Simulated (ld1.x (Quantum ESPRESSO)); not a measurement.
# Samarium: generating and testing a PAW potential

Aim: build the potential from the settings below, then test how well it stands in for the atom: other configurations, scattering, ghost states and the plane-wave cutoff that it needs.

Method: ld1.x (Quantum ESPRESSO) 7.5, PBEsol, scalar-relativistic.

## 1. Settings

Typed settings, in words:

| Quantity | Value |
| --- | --- |
| element | samarium (Sm, Z = 62) |
| type | PAW |
| frozen core | [Kr] 4d10 |
| valence charge | 16 |
| reference configuration | 4f6 5s2 5p6 5d0 6s0 6p0 (charge +2) |
| partial waves | 5s (bound): rcut 2.35, rcutus 2.65 bohr; 6s (bound, empty): rcut 2.35, rcutus 2.65 bohr; 5p (bound): rcut 3.10, rcutus 3.35 bohr; 6p (bound, empty): rcut 3.10, rcutus 3.35 bohr; 5d (bound, empty): rcut 2.05, rcutus 3.46 bohr; 5d channel at -0.65 Ry: rcut 2.05, rcutus 3.46 bohr; 4f (bound): rcut 1.35, rcutus 1.45 bohr; 4f channel at -0.55 Ry: rcut 1.35, rcutus 1.45 bohr |
| local potential | all-electron potential smoothed inside 1.65 bohr (lloc = -1) |
| core correction | Bessel-smoothed model core, default radius (core density twice the valence density) |
| augmentation charge | BG, radius 1.10 bohr |

The nodes and maxima of the atom's own shells, from an earlier all-electron run, set the scale for the radii.

All-electron outer shells of the reference configuration (PBEsol, scalar-relativistic, ld1.x):

```json
{"shell": "4p", "level (eV)": "-260.38", "outermost node (bohr)": "0.30", "outermost maximum (bohr)": "0.56"}
{"shell": "4d", "level (eV)": "-141.91", "outermost node (bohr)": "0.28", "outermost maximum (bohr)": "0.59"}
{"shell": "5s", "level (eV)": "-56.68", "outermost node (bohr)": "0.69", "outermost maximum (bohr)": "1.27"}
{"shell": "5p", "level (eV)": "-36.55", "outermost node (bohr)": "0.74", "outermost maximum (bohr)": "1.43"}
{"shell": "4f", "level (eV)": "-15.74", "outermost node (bohr)": "–", "outermost maximum (bohr)": "0.61"}
{"shell": "6s", "level (eV)": "-13.61", "outermost node (bohr)": "1.67", "outermost maximum (bohr)": "3.23"}
{"shell": "5d", "level (eV)": "-13.56", "outermost node (bohr)": "0.84", "outermost maximum (bohr)": "2.03"}
{"shell": "6p", "level (eV)": "-9.66", "outermost node (bohr)": "1.98", "outermost maximum (bohr)": "3.95"}
```

## 2. Generating the potential

Input file Sm.in:

```
 &input
   title='Sm', zed=62., rel=1, dft='PBESOL', iswitch=3,
   config='[Xe] 4f6 5d0 6s0 6p0',
   nld=4, rlderiv=3.75, eminld=-6.0, emaxld=5.0, deld=0.02
 /
 &inputp
   pseudotype=3, lpaw=.true., tm=.true., lloc=-1, rcloc=1.65,
   nlcc=.true., new_core_ps=.true.,
   which_augfun='BG', rmatch_augfun=1.10,
   file_pseudopw='Sm.UPF', file_wfcaegen='ae.wfc', file_wfcncgen='nc.wfc', file_beta='beta', file_chi='chi', file_wfcusgen='us.wfc'
 /
8
5S  1  0   2.00   0.00  2.35  2.65  0.0
6S  2  0   0.00   0.00  2.35  2.65  0.0
5P  2  1   6.00   0.00  3.10  3.35  0.0
6P  3  1   0.00   0.00  3.10  3.35  0.0
5D  3  2   0.00   0.00  2.05  3.46  0.0
5D  3  2   0.00  -0.65  2.05  3.46  0.0
4F  4  3   6.00   0.00  1.35  1.45  0.0
4F  4  3   0.00  -0.55  1.35  1.45  0.0
 &test
   configts(1)='4f6 5s2 5p6 5d0 6s0 6p0'
 /
```

Started as:

```
ld1.x < Sm.in > Sm.out
```

What the program wrote to Sm.out (without the banner and most projector matrices):

```text
     Program LD1 v.7.5
     --------------------------- All-electron run ----------------------------

     Sm
     scalar relativistic calculation

     atomic number is 62.00
     dft =PBESOL   lsd =0 sic =0 latt =0  beta=0.20 tr2=1.0E-14
     Exchange-correlation= PBESOL
                           (   1   4  10   8   0   0   0)
     mesh =1259 r(mesh) =  99.27220 a.u. xmin = -7.00 dx = 0.01250
     1 Ry =  13.60569312 eV, c = 137.03599908

     n l     nl                  e(Ry)          e(Ha)          e(eV)
     1 0     1S 1( 2.00)     -3430.4405     -1715.2202    -46673.5201
     2 0     2S 1( 2.00)      -561.4026      -280.7013     -7638.2719
     2 1     2P 1( 6.00)      -500.9453      -250.4727     -6815.7082
     3 0     3S 1( 2.00)      -123.7378       -61.8689     -1683.5390
     3 1     3P 1( 6.00)      -104.8416       -52.4208     -1426.4428
     4 0     4S 1( 2.00)       -25.3468       -12.6734      -344.8606
     4 1     4P 1( 6.00)       -19.1376        -9.5688      -260.3803
     3 2     3D 1(10.00)       -79.2525       -39.6262     -1078.2848
     5 0     5S 1( 2.00)        -4.1660        -2.0830       -56.6810
     5 1     5P 1( 6.00)        -2.6865        -1.3432       -36.5510
     4 2     4D 1(10.00)       -10.4300        -5.2150      -141.9071
     4 3     4F 1( 6.00)        -1.1566        -0.5783       -15.7368
     5 2     5D 1( 0.00)        -0.9966        -0.4983       -13.5596
     6 0     6S 1( 0.00)        -1.0003        -0.5001       -13.6093
     6 1     6P 1( 0.00)        -0.7098        -0.3549        -9.6568

     final scf error:  9.9E-15 reached in  31 iterations

     Etot =  -20845.827765 Ry,  -10422.913883 Ha, -283621.935472 eV

     Ekin =   22282.948771 Ry,   11141.474385 Ha,  303174.962853 eV
     Encl =  -50698.583243 Ry,  -25349.291621 Ha, -689789.365369 eV
     Eh   =    8032.372793 Ry,    4016.186396 Ha,  109285.999267 eV
     Exc  =    -462.566087 Ry,    -231.283043 Ha,   -6293.532223 eV

     normalization and overlap integrals

     s(1S/1S) =  1.000000  <r> =   0.0227  <r2> =    0.0007  r(max) =   0.0144
     s(2S/2S) =  1.000000  <r> =   0.0970  <r2> =    0.0111  r(max) =   0.0819
     s(2P/2P) =  1.000000  <r> =   0.0855  <r2> =    0.0089  r(max) =   0.0662
     s(3S/3S) =  1.000000  <r> =   0.2550  <r2> =    0.0743  r(max) =   0.2341
     s(3P/3P) =  1.000000  <r> =   0.2534  <r2> =    0.0744  r(max) =   0.2283
     s(4S/4S) =  1.000000  <r> =   0.5793  <r2> =    0.3788  r(max) =   0.5408
     s(4P/4P) =  1.000000  <r> =   0.6135  <r2> =    0.4281  r(max) =   0.5615
     s(3D/3D) =  1.000000  <r> =   0.2310  <r2> =    0.0628  r(max) =   0.1869
     s(5S/5S) =  1.000000  <r> =   1.4074  <r2> =    2.2278  r(max) =   1.2654
     s(5P/5P) =  1.000000  <r> =   1.6458  <r2> =    3.0706  r(max) =   1.4339
     s(4D/4D) =  1.000000  <r> =   0.6711  <r2> =    0.5229  r(max) =   0.5903
     s(4F/4F) =  1.000000  <r> =   0.9917  <r2> =    1.3307  r(max) =   0.6129
     s(5D/5D) =  1.000000  <r> =   2.5304  <r2> =    7.4651  r(max) =   2.0347
     s(6S/6S) =  1.000000  <r> =   3.5641  <r2> =   14.1923  r(max) =   3.2312
     s(6P/6P) =  1.000000  <r> =   4.3640  <r2> =   21.3090  r(max) =   3.9466

     ------------------------ End of All-electron run ------------------------

     --------------------- Generating PAW atomic setup --------------------

      Generating local potential from pseudized AE potential:
      Matching radius rcloc =   1.6500

      Local pseudo, rcloc= 1.645 Estimated cut-off energy=     8.86 Ry

      Computing core charge for nlcc:

       r > 0.90 : true rho core
      Core charge pseudized with two Bessel functions
      Integrated core pseudo-charge :  25.10
      Wfc-us  5S rcutus= 2.646  Estimated cut-off energy=     8.22 Ry
      Wfc-us  6S rcutus= 2.646  Estimated cut-off energy=    16.89 Ry
      Wfc-us  5P rcutus= 3.313  Estimated cut-off energy=     8.15 Ry
      Wfc-us  6P rcutus= 3.313  Estimated cut-off energy=     6.40 Ry
      Wfc-us  5D rcutus= 3.483  Estimated cut-off energy=     9.73 Ry
      Wfc-us  5D rcutus= 3.483  Estimated cut-off energy=    13.72 Ry
      Wfc-us  4F rcutus= 1.452  Estimated cut-off energy=    75.09 Ry
      Wfc-us  4F rcutus= 1.452  Estimated cut-off energy=    83.98 Ry

     Required augmentation: BG   radius:    1.100000
     Message from routine us2paw:
     WARNING: using Bloechl style augmentation functions is not a good idea, as analytical overlap are not implemented in pwscf: use BESSEL or GAUSS instead.
     Message from routine us2paw:
     WARNING: using Bloechl style augmentation functions is not a good idea, as analytical overlap are not implemented in pwscf: use BESSEL or GAUSS instead.
     Message from routine us2paw:
     WARNING: using Bloechl style augmentation functions is not a good idea, as analytical overlap are not implemented in pwscf: use BESSEL or GAUSS instead.
     Message from routine us2paw:
     WARNING: using Bloechl style augmentation functions is not a good idea, as analytical overlap are not implemented in pwscf: use BESSEL or GAUSS instead.
     [... 1 repeated line left out ...]
     WARNING: using Bloechl style augmentation functions is not a good idea, as analytical overlap are not implemented in pwscf: use BESSEL or GAUSS instead.
     [... 1 repeated line left out ...]
     WARNING: using Bloechl style augmentation functions is not a good idea, as analytical overlap are not implemented in pwscf: use BESSEL or GAUSS instead.
     [... 1 repeated line left out ...]
     WARNING: using Bloechl style augmentation functions is not a good idea, as analytical overlap are not implemented in pwscf: use BESSEL or GAUSS instead.
     [... 1 repeated line left out ...]
     WARNING: using Bloechl style augmentation functions is not a good idea, as analytical overlap are not implemented in pwscf: use BESSEL or GAUSS instead.
     [... 1 repeated line left out ...]
     WARNING: using Bloechl style augmentation functions is not a good idea, as analytical overlap are not implemented in pwscf: use BESSEL or GAUSS instead.
     [... 1 repeated line left out ...]
     WARNING: using Bloechl style augmentation functions is not a good idea, as analytical overlap are not implemented in pwscf: use BESSEL or GAUSS instead.
     [... 1 repeated line left out ...]
     WARNING: using Bloechl style augmentation functions is not a good idea, as analytical overlap are not implemented in pwscf: use BESSEL or GAUSS instead.
     [... 1 repeated line left out ...]
     WARNING: using Bloechl style augmentation functions is not a good idea, as analytical overlap are not implemented in pwscf: use BESSEL or GAUSS instead.
     [... 1 repeated line left out ...]
     WARNING: using Bloechl style augmentation functions is not a good idea, as analytical overlap are not implemented in pwscf: use BESSEL or GAUSS instead.
     [... 1 repeated line left out ...]
     WARNING: using Bloechl style augmentation functions is not a good idea, as analytical overlap are not implemented in pwscf: use BESSEL or GAUSS instead.
     [... 1 repeated line left out ...]
     WARNING: using Bloechl style augmentation functions is not a good idea, as analytical overlap are not implemented in pwscf: use BESSEL or GAUSS instead.
     [... 1 repeated line left out ...]
     WARNING: using Bloechl style augmentation functions is not a good idea, as analytical overlap are not implemented in pwscf: use BESSEL or GAUSS instead.
     [... 1 repeated line left out ...]
     WARNING: using Bloechl style augmentation functions is not a good idea, as analytical overlap are not implemented in pwscf: use BESSEL or GAUSS instead.
     [... 1 repeated line left out ...]
     WARNING: using Bloechl style augmentation functions is not a good idea, as analytical overlap are not implemented in pwscf: use BESSEL or GAUSS instead.
     [... 1 repeated line left out ...]
     WARNING: using Bloechl style augmentation functions is not a good idea, as analytical overlap are not implemented in pwscf: use BESSEL or GAUSS instead.
     [... 1 repeated line left out ...]
     WARNING: using Bloechl style augmentation functions is not a good idea, as analytical overlap are not implemented in pwscf: use BESSEL or GAUSS instead.
     [... 1 repeated line left out ...]
     WARNING: using Bloechl style augmentation functions is not a good idea, as analytical overlap are not implemented in pwscf: use BESSEL or GAUSS instead.
     [... 1 repeated line left out ...]
     WARNING: using Bloechl style augmentation functions is not a good idea, as analytical overlap are not implemented in pwscf: use BESSEL or GAUSS instead.
     [... 1 repeated line left out ...]
     WARNING: using Bloechl style augmentation functions is not a good idea, as analytical overlap are not implemented in pwscf: use BESSEL or GAUSS instead.
     [... 1 repeated line left out ...]
     WARNING: using Bloechl style augmentation functions is not a good idea, as analytical overlap are not implemented in pwscf: use BESSEL or GAUSS instead.
     [... 1 repeated line left out ...]
     WARNING: using Bloechl style augmentation functions is not a good idea, as analytical overlap are not implemented in pwscf: use BESSEL or GAUSS instead.
     [... 1 repeated line left out ...]
     WARNING: using Bloechl style augmentation functions is not a good idea, as analytical overlap are not implemented in pwscf: use BESSEL or GAUSS instead.
     [... 1 repeated line left out ...]
     WARNING: using Bloechl style augmentation functions is not a good idea, as analytical overlap are not implemented in pwscf: use BESSEL or GAUSS instead.
     [... 1 repeated line left out ...]
     WARNING: using Bloechl style augmentation functions is not a good idea, as analytical overlap are not implemented in pwscf: use BESSEL or GAUSS instead.
     [... 1 repeated line left out ...]
     WARNING: using Bloechl style augmentation functions is not a good idea, as analytical overlap are not implemented in pwscf: use BESSEL or GAUSS instead.
     Gaussians generated with zeta:    27.324380

     Estimated PAW energy = -595.235148 Ryd

     The PAW screened D coefficients
     5.03374     6.67460     0.00000     0.00000     0.00000     0.00000
     0.00000     0.00000
     6.67460     6.35499     0.00000     0.00000     0.00000     0.00000
     0.00000     0.00000
     0.00000     0.00000    -1.24611    -0.53271     0.00000     0.00000
     0.00000     0.00000
     0.00000     0.00000    -0.53271     0.10172     0.00000     0.00000
     0.00000     0.00000
     0.00000     0.00000     0.00000     0.00000    -0.20480    -0.06315
     0.00000     0.00000
     0.00000     0.00000     0.00000     0.00000    -0.06315    -0.00453
     0.00000     0.00000
     0.00000     0.00000     0.00000     0.00000     0.00000     0.00000
    -2.71395    -1.43962
     0.00000     0.00000     0.00000     0.00000     0.00000     0.00000
    -1.43962    -0.75568

     The PAW descreened D coefficients (US)
     0.49628   -17.81892     0.00000     0.00000     0.00000     0.00000
     0.00000     0.00000
   -17.81892   -20.40948     0.00000     0.00000     0.00000     0.00000
     0.00000     0.00000
     0.00000     0.00000    31.22373    13.59801     0.00000     0.00000
     0.00000     0.00000
     0.00000     0.00000    13.59801     2.06379     0.00000     0.00000
     0.00000     0.00000
     0.00000     0.00000     0.00000     0.00000    13.96020     7.99603
     0.00000     0.00000
     0.00000     0.00000     0.00000     0.00000     7.99603     4.50059
     0.00000     0.00000
     0.00000     0.00000     0.00000     0.00000     0.00000     0.00000
    25.71486    15.27301
     0.00000     0.00000     0.00000     0.00000     0.00000     0.00000
    15.27301     9.09677

     ------------------- End of pseudopotential generation -------------------

     [... the all-electron block is printed once more ...]


     Computing logarithmic derivative in   3.73085
     Computing logarithmic derivative in   3.73085
     Computing the partial wave expansion
     R is outside the sphere for l=    0 j= 0.00
     R is outside the sphere for l=    0 j= 0.00
     R is outside the sphere for l=    1 j= 0.00
     R is outside the sphere for l=    1 j= 0.00
     R is outside the sphere for l=    2 j= 0.00
     R is outside the sphere for l=    2 j= 0.00
     R is outside the sphere for l=    3 j= 0.00
     R is outside the sphere for l=    3 j= 0.00

     ---------------------- Testing the pseudopotential ----------------------

     Sm
     scalar relativistic calculation

     atomic number is 62.00   valence charge is 16.00
     dft = SLA  PW   PSX  PSC   lsd =0 sic =0 latt =0  beta=0.20 tr2=1.0E-14
     mesh =1259 r(mesh) =  99.27220 xmin = -7.00 dx = 0.01250

     n l     nl             e AE (Ry)        e PS (Ry)    De AE-PS (Ry)
     4 3     4F   1( 6.00)       -1.15663       -1.15663        0.00000
     1 0     5S   1( 2.00)       -4.16597       -4.16598        0.00000
     2 1     5P   1( 6.00)       -2.68645       -2.68645        0.00000
     3 2     5D   1( 0.00)       -0.99661       -0.99661        0.00000
     2 0     6S   1( 0.00)       -1.00026       -1.00027        0.00000
     3 1     6P   1( 0.00)       -0.70976       -0.70977        0.00000

     eps = 6.4E-15  iter =  7

     Etot =  -20845.827765 Ry,  -10422.913883 Ha, -283621.935472 eV
     Etotps =  -595.235145 Ry,    -297.617573 Ha,   -8098.586721 eV

     Ekin =     315.092253 Ry,     157.546127 Ha,    4287.048501 eV
     Encl =    -582.070549 Ry,    -291.035274 Ha,   -7919.473262 eV
     Ehrt =     134.309235 Ry,      67.154618 Ha,    1827.370241 eV
     Ecxc =    -462.566085 Ry,    -231.283042 Ha,   -6293.532201 eV
     (Ecc =     -84.921822 Ry,     -42.460911 Ha,   -1155.420252 eV)

     ---------------------- End of pseudopotential test ----------------------
```

It took 4 s on 1 thread of Intel Xeon Platinum 8488C, shared host. (Generation and the later configuration tests together.)

All-electron and pseudo partial waves u(r) = r·R(r), from the program's wave files:

| r (bohr) | 4f AE | 4f PS | 5d AE | 5d PS |
| --- | --- | --- | --- | --- |
| 0.173 | 0.2373 | 0.0034 | 0.1725 | 0.0010 |
| 0.346 | 0.7393 | 0.0468 | -0.1523 | 0.0078 |
| 0.519 | 0.9822 | 0.1835 | -0.2875 | 0.0252 |
| 0.692 | 0.9953 | 0.4033 | -0.1695 | 0.0567 |
| 0.865 | 0.9092 | 0.6125 | 0.0369 | 0.1035 |
| 1.038 | 0.7965 | 0.7099 | 0.2384 | 0.1645 |
| 1.211 | 0.6862 | 0.6780 | 0.4021 | 0.2364 |
| 1.384 | 0.5873 | 0.5874 | 0.5224 | 0.3144 |
| 1.557 | 0.5016 | 0.5016 | 0.6032 | 0.3925 |
| 1.730 | 0.4284 | 0.4284 | 0.6517 | 0.4647 |
| 1.903 | 0.3663 | 0.3663 | 0.6746 | 0.5252 |
| 2.076 | 0.3135 | 0.3135 | 0.6779 | 0.5701 |
| 2.249 | 0.2686 | 0.2686 | 0.6667 | 0.5970 |
| 2.422 | 0.2303 | 0.2303 | 0.6451 | 0.6057 |
| 2.595 | 0.1977 | 0.1977 | 0.6162 | 0.5977 |
| 2.768 | 0.1699 | 0.1699 | 0.5829 | 0.5765 |
| 2.941 | 0.1462 | 0.1462 | 0.5470 | 0.5459 |
| 3.114 | 0.1259 | 0.1259 | 0.5100 | 0.5103 |
| 3.287 | 0.1085 | 0.1085 | 0.4728 | 0.4730 |
| 3.460 | 0.0936 | 0.0936 | 0.4362 | 0.4362 |
| 3.633 | 0.0807 | 0.0807 | 0.4006 | 0.4006 |
| 3.806 | 0.0696 | 0.0696 | 0.3664 | 0.3664 |
| 3.979 | 0.0601 | 0.0601 | 0.3337 | 0.3337 |
| 4.152 | 0.0518 | 0.0518 | 0.3029 | 0.3029 |
| 4.325 | 0.0446 | 0.0446 | 0.2739 | 0.2739 |
| 4.498 | 0.0384 | 0.0384 | 0.2470 | 0.2470 |

[end of part 1 of 2]
